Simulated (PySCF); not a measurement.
**SiSn (triplet) at other levels of theory**

Aim: see what other levels and later steps give for SiSn (triplet).

The runs use PySCF 2.14.0; method and basis as typed in the scripts.

5 further runs of the same task are left out: 2 for a known fault of the program, 3 that didn't finish.

## Step 1: The starting structure

SiSn (triplet): 2 atoms, charge 0, spin multiplicity 3.

Bond lengths: Si1–Sn2 2.342 Å.

## Step 2: Base script

File input.py:

```python
from pyscf import gto, scf

mol = gto.M(
    atom='Si 0 0 0; Sn 0 0 2.342',
    basis='def2-svp',
    ecp={'Sn': 'def2-svp'},
    charge=0,
    spin=2,
    verbose=4,
)
mf = scf.ROHF(mol)
mf.kernel()
mf.dip_moment()
print('orbital energies (hartree):', mf.mo_energy[..., max(0, mol.nelec[1]-3):mol.nelec[0]+3].round(4))
```

On the command line:

```sh
$ OMP_NUM_THREADS=1 python input.py
```

Standard output:

```text
PySCF version 2.14.0

[INPUT] verbose = 4
[INPUT] num. atoms = 2
[INPUT] num. electrons = 36
[INPUT] charge = 0
[INPUT] spin (= nelec alpha-beta = 2S) = 2
[INPUT] symmetry False subgroup None
[INPUT] Mole.unit = angstrom
[INPUT] Symbol           X                Y                Z      unit          X                Y                Z       unit  Magmom
[INPUT]  1 Si     0.000000000000   0.000000000000   0.000000000000 AA    0.000000000000   0.000000000000   0.000000000000 Bohr   0.0
[INPUT]  2 Sn     0.000000000000   0.000000000000   2.342000000000 AA    0.000000000000   0.000000000000   4.425738583731 Bohr   0.0

nuclear repulsion = 69.5929039126217
number of shells = 18
number of NR pGTOs = 97
number of NR cGTOs = 44
basis = def2-svp
ecp = {'Sn': 'def2-svp'}

******** <class 'pyscf.scf.rohf.ROHF'> ********
method = ROHF
initial guess = minao
damping factor = 0
level_shift factor = 0
DIIS = <class 'pyscf.scf.diis.CDIIS'>
diis_start_cycle = 1
diis_space = 8
diis_damp = 0
SCF conv_tol = 1e-09
SCF conv_tol_grad = None
SCF max_cycles = 50
direct_scf = True
direct_scf_tol = 1e-13
num. doubly occ = 17  num. singly occ = 2
Set gradient conv threshold to 3.16228e-05
init E= -478.901636032815
  HOMO = -0.586838749409857  LUMO = -0.364136906462791  gap/eV = 6.06003
cycle= 1 E= -500.845936214454  delta_E= -21.9  |g|= 1.71  |ddm|= 4.53
  HOMO = -0.0383307576115044  LUMO = 0.0903761445002902  gap/eV = 3.50229
cycle= 2 E= -500.659093426239  delta_E= 0.187  |g|= 1.65  |ddm|= 4.15
  HOMO = -0.0652689311446792  LUMO = 0.0374201394807905  gap/eV = 2.79431
cycle= 3 E= -502.024166482884  delta_E= -1.37  |g|= 0.293  |ddm|= 2.75
  HOMO = -0.153175098902608  LUMO = 0.0185368956642251  gap/eV = 4.67252
cycle= 4 E= -502.080085424055  delta_E= -0.0559  |g|= 0.177  |ddm|= 0.789
  HOMO = -0.147761348940392  LUMO = 0.0372759732752261  gap/eV = 5.03512
cycle= 5 E= -502.103027496527  delta_E= -0.0229  |g|= 0.0295  |ddm|= 0.277
  HOMO = -0.152640074119267  LUMO = 0.0382008042693685  gap/eV = 5.19304
cycle= 6 E= -502.104210824035  delta_E= -0.00118  |g|= 0.00715  |ddm|= 0.0765
  HOMO = -0.150387533598377  LUMO = 0.0389651794910966  gap/eV = 5.15255
cycle= 7 E= -502.104421521149  delta_E= -0.000211  |g|= 0.00392  |ddm|= 0.0315
  HOMO = -0.150235683806913  LUMO = 0.0388016628040924  gap/eV = 5.14397
cycle= 8 E= -502.104540732223  delta_E= -0.000119  |g|= 0.00343  |ddm|= 0.025
  HOMO = -0.14999276467311  LUMO = 0.0391058217641797  gap/eV = 5.14563
cycle= 9 E= -502.104662469947  delta_E= -0.000122  |g|= 0.00185  |ddm|= 0.0346
  HOMO = -0.149674002677913  LUMO = 0.0394437166795144  gap/eV = 5.14616
cycle= 10 E= -502.104728769169  delta_E= -6.63e-05  |g|= 0.00057  |ddm|= 0.0456
  HOMO = -0.14913598294936  LUMO = 0.0395147874886473  gap/eV = 5.13345
cycle= 11 E= -502.10473019375  delta_E= -1.42e-06  |g|= 0.000209  |ddm|= 0.00535
  HOMO = -0.149287627445791  LUMO = 0.0395248140933123  gap/eV = 5.13785
cycle= 12 E= -502.10473033655  delta_E= -1.43e-07  |g|= 0.000147  |ddm|= 0.000731
  HOMO = -0.149293141568471  LUMO = 0.03953161888095  gap/eV = 5.13818
cycle= 13 E= -502.104730468279  delta_E= -1.32e-07  |g|= 3.8e-05  |ddm|= 0.00133
  HOMO = -0.149282547612288  LUMO = 0.0395329594838909  gap/eV = 5.13793
cycle= 14 E= -502.104730478431  delta_E= -1.02e-08  |g|= 1.03e-05  |ddm|= 0.000426
  HOMO = -0.149283005264714  LUMO = 0.0395339422249071  gap/eV = 5.13797
cycle= 15 E= -502.104730478836  delta_E= -4.04e-10  |g|= 2.61e-06  |ddm|= 9.22e-05
  HOMO = -0.149281646535549  LUMO = 0.0395339427271127  gap/eV = 5.13793
Extra cycle  E= -502.104730478846  delta_E= -1e-11  |g|= 1.42e-06  |ddm|= 8.64e-06
converged SCF energy = -502.104730478846
Dipole moment(X, Y, Z, Debye): -0.00000, -0.00000,  0.91399
orbital energies (hartree): [-0.6528 -0.4414 -0.2581 -0.1691 -0.1493  0.0395  0.045   0.1601]
```

Run time: 1.4 s. Hardware: 1 thread of Arm Neoverse N1, shared host; peak memory 0.11 GiB.

It gives: E(SCF) = -502.104730 Eh, 15 cycles, μ = 0.91 D.

The bond length is a typed value, not an optimised one. The triplet is typed in the script; nothing here shows that it is the ground state.

## Step 3: UHF

Variant 1 changes SCF type: ROHF → UHF.

File input.py:

```python
from pyscf import gto, scf

mol = gto.M(
    atom='Si 0 0 0; Sn 0 0 2.342',
    basis='def2-svp',
    ecp={'Sn': 'def2-svp'},
    charge=0,
    spin=2,
    verbose=4,
)
mf = scf.UHF(mol)
mf.kernel()
mf.dip_moment()
print('orbital energies (hartree):', [e[max(0, n-3):n+3].round(4) for e, n in zip(mf.mo_energy, mol.nelec)])
```

On the command line:

```sh
$ OMP_NUM_THREADS=1 python input.py
```

Standard output:

```text
[... 20 set-up lines left out, the same as in an earlier log ...]
******** <class 'pyscf.scf.uhf.UHF'> ********
method = UHF
[... 12 set-up lines left out, the same as in an earlier log ...]
number electrons alpha = 19  beta = 17
[... 1 set-up line left out, the same as in an earlier log ...]
init E= -478.901636032815
[... the frontier-level lines of each cycle are left out ...]

cycle= 1 E= -500.845936214454  delta_E= -21.9  |g|= 1.31  |ddm|= 4.53

cycle= 2 E= -500.765599390762  delta_E= 0.0803  |g|= 1.24  |ddm|= 3.97
cycle= 3 E= -502.045920057894  delta_E= -1.28  |g|= 0.209  |ddm|= 2.39
cycle= 4 E= -502.098167805229  delta_E= -0.0522  |g|= 0.0911  |ddm|= 0.562
cycle= 5 E= -502.107856252484  delta_E= -0.00969  |g|= 0.0253  |ddm|= 0.178
cycle= 6 E= -502.109244968883  delta_E= -0.00139  |g|= 0.00655  |ddm|= 0.0929
cycle= 7 E= -502.109380919064  delta_E= -0.000136  |g|= 0.00342  |ddm|= 0.0222
cycle= 8 E= -502.109452902998  delta_E= -7.2e-05  |g|= 0.00285  |ddm|= 0.0143
cycle= 9 E= -502.109521706331  delta_E= -6.88e-05  |g|= 0.00288  |ddm|= 0.0139
cycle= 10 E= -502.109482458121  delta_E= 3.92e-05  |g|= 0.00278  |ddm|= 0.00792
cycle= 11 E= -502.109421990986  delta_E= 6.05e-05  |g|= 0.00223  |ddm|= 0.022
cycle= 12 E= -502.109446860712  delta_E= -2.49e-05  |g|= 0.00149  |ddm|= 0.0264
cycle= 13 E= -502.109480925227  delta_E= -3.41e-05  |g|= 0.000548  |ddm|= 0.0324
cycle= 14 E= -502.109484604495  delta_E= -3.68e-06  |g|= 0.00027  |ddm|= 0.00846
cycle= 15 E= -502.109485233854  delta_E= -6.29e-07  |g|= 0.00017  |ddm|= 0.00247
cycle= 16 E= -502.109485460492  delta_E= -2.27e-07  |g|= 0.000108  |ddm|= 0.00132
cycle= 17 E= -502.109485580839  delta_E= -1.2e-07  |g|= 3.26e-05  |ddm|= 0.00136
cycle= 18 E= -502.109485588383  delta_E= -7.54e-09  |g|= 1.06e-05  |ddm|= 0.000359
cycle= 19 E= -502.109485589063  delta_E= -6.81e-10  |g|= 8.27e-06  |ddm|= 6.19e-05
Extra cycle  E= -502.109485589399  delta_E= -3.35e-10  |g|= 8.04e-06  |ddm|= 2.66e-05
converged SCF energy = -502.109485589399  <S^2> = 2.0263459  2S+1 = 3.0175128
Dipole moment(X, Y, Z, Debye): -0.00000,  0.00000,  0.94601
orbital energies (hartree): [array([-0.3272, -0.2997, -0.2652,  0.0083,  0.0329,  0.1407]), array([-0.6027, -0.3952, -0.2506, -0.0154, -0.0118,  0.0468])]
```

It took 1.4 s on 1 thread of Arm Neoverse N1, shared host; peak memory 0.14 GiB.

Result: E(SCF) = -502.109486 Eh (-0.1294 eV from the base), ⟨S²⟩ = 2.026, μ = 0.95 D.

## Step 4: MP2 (UHF)

Variant 2 changes step after the SCF: none → mp2; SCF type: ROHF → UHF; frozen orbitals: none → 9.

File input.py:

```python
from pyscf import gto, scf, mp

mol = gto.M(
    atom='Si 0 0 0; Sn 0 0 2.342',
    basis='def2-svp',
    ecp={'Sn': 'def2-svp'},
    charge=0,
    spin=2,
    verbose=4,
)
mf = scf.UHF(mol)
mf.kernel()
mp.MP2(mf, frozen=9).kernel()
mf.dip_moment()
print('orbital energies (hartree):', [e[max(0, n-3):n+3].round(4) for e, n in zip(mf.mo_energy, mol.nelec)])
```

On the command line:

```sh
$ OMP_NUM_THREADS=1 python input.py
```

Standard output:

```text
[... 36 set-up lines left out, the same as in an earlier log ...]
init E= -478.901636032815
[... the frontier-level lines of each cycle are left out ...]

cycle= 1 E= -500.845936214454  delta_E= -21.9  |g|= 1.31  |ddm|= 4.53

cycle= 2 E= -500.765599390762  delta_E= 0.0803  |g|= 1.24  |ddm|= 3.97
cycle= 3 E= -502.045920057894  delta_E= -1.28  |g|= 0.209  |ddm|= 2.39
cycle= 4 E= -502.098167805229  delta_E= -0.0522  |g|= 0.0911  |ddm|= 0.562
cycle= 5 E= -502.107856252484  delta_E= -0.00969  |g|= 0.0253  |ddm|= 0.178
cycle= 6 E= -502.109244968883  delta_E= -0.00139  |g|= 0.00655  |ddm|= 0.0929
cycle= 7 E= -502.109380919064  delta_E= -0.000136  |g|= 0.00342  |ddm|= 0.0222
cycle= 8 E= -502.109452902998  delta_E= -7.2e-05  |g|= 0.00285  |ddm|= 0.0143
cycle= 9 E= -502.109521706331  delta_E= -6.88e-05  |g|= 0.00288  |ddm|= 0.0139
cycle= 10 E= -502.109482458121  delta_E= 3.92e-05  |g|= 0.00278  |ddm|= 0.00792
cycle= 11 E= -502.109421990986  delta_E= 6.05e-05  |g|= 0.00223  |ddm|= 0.022
cycle= 12 E= -502.109446860712  delta_E= -2.49e-05  |g|= 0.00149  |ddm|= 0.0264
cycle= 13 E= -502.109480925227  delta_E= -3.41e-05  |g|= 0.000548  |ddm|= 0.0324
cycle= 14 E= -502.109484604495  delta_E= -3.68e-06  |g|= 0.00027  |ddm|= 0.00846
cycle= 15 E= -502.109485233854  delta_E= -6.29e-07  |g|= 0.00017  |ddm|= 0.00247
cycle= 16 E= -502.109485460492  delta_E= -2.27e-07  |g|= 0.000108  |ddm|= 0.00132
cycle= 17 E= -502.109485580839  delta_E= -1.2e-07  |g|= 3.26e-05  |ddm|= 0.00136
cycle= 18 E= -502.109485588383  delta_E= -7.54e-09  |g|= 1.06e-05  |ddm|= 0.000359
cycle= 19 E= -502.109485589063  delta_E= -6.81e-10  |g|= 8.27e-06  |ddm|= 6.19e-05
Extra cycle  E= -502.109485589399  delta_E= -3.35e-10  |g|= 8.04e-06  |ddm|= 2.66e-05
converged SCF energy = -502.109485589399  <S^2> = 2.0263459  2S+1 = 3.0175128

******** <class 'pyscf.mp.ump2.UMP2'> ********
nocc = (np.int64(10), np.int64(8)), nmo = (35, 35)
frozen orbitals 9
E(UMP2) = -502.265103030164  E_corr = -0.155617440764768
E(SCS-UMP2) = -502.260149689345  E_corr = -0.150664099945965
E_corr(same-spin) = -0.0416271103520278
E_corr(oppo-spin) = -0.113990330412741
Dipole moment(X, Y, Z, Debye): -0.00000,  0.00000,  0.94601
orbital energies (hartree): [array([-0.3272, -0.2997, -0.2652,  0.0083,  0.0329,  0.1407]), array([-0.6027, -0.3952, -0.2506, -0.0154, -0.0118,  0.0468])]
```

It took 1.7 s on 1 thread of Arm Neoverse N1, shared host.

Result: E(SCF) = -502.109486 Eh (-0.1294 eV from the base), E(MP2) − E(SCF) = -0.15562 Eh, ⟨S²⟩ = 2.026, μ = 0.95 D (of the SCF density).

## Step 5: Comparison

```tsv
run	E(SCF) (hartree)	from base (eV)	cycles	gap, α spin (eV)	SCF dipole (D)	after the SCF
base	-502.104730	0	15	n/a	0.91	n/a
UHF	-502.109486	-0.1294	19	7.44	0.95	n/a
MP2 (UHF)	-502.109486	-0.1294	19	7.44	0.95	MP2 correlation -4.235 eV, core frozen
```

Wall time on 1 thread of Arm Neoverse N1, shared host, start-up included: base 1.4 s; UHF 1.4 s; MP2 (UHF) 1.7 s.

In words: Total energies from different bases, Hamiltonians or methods carry different errors, so properties are taken as differences within one set-up.
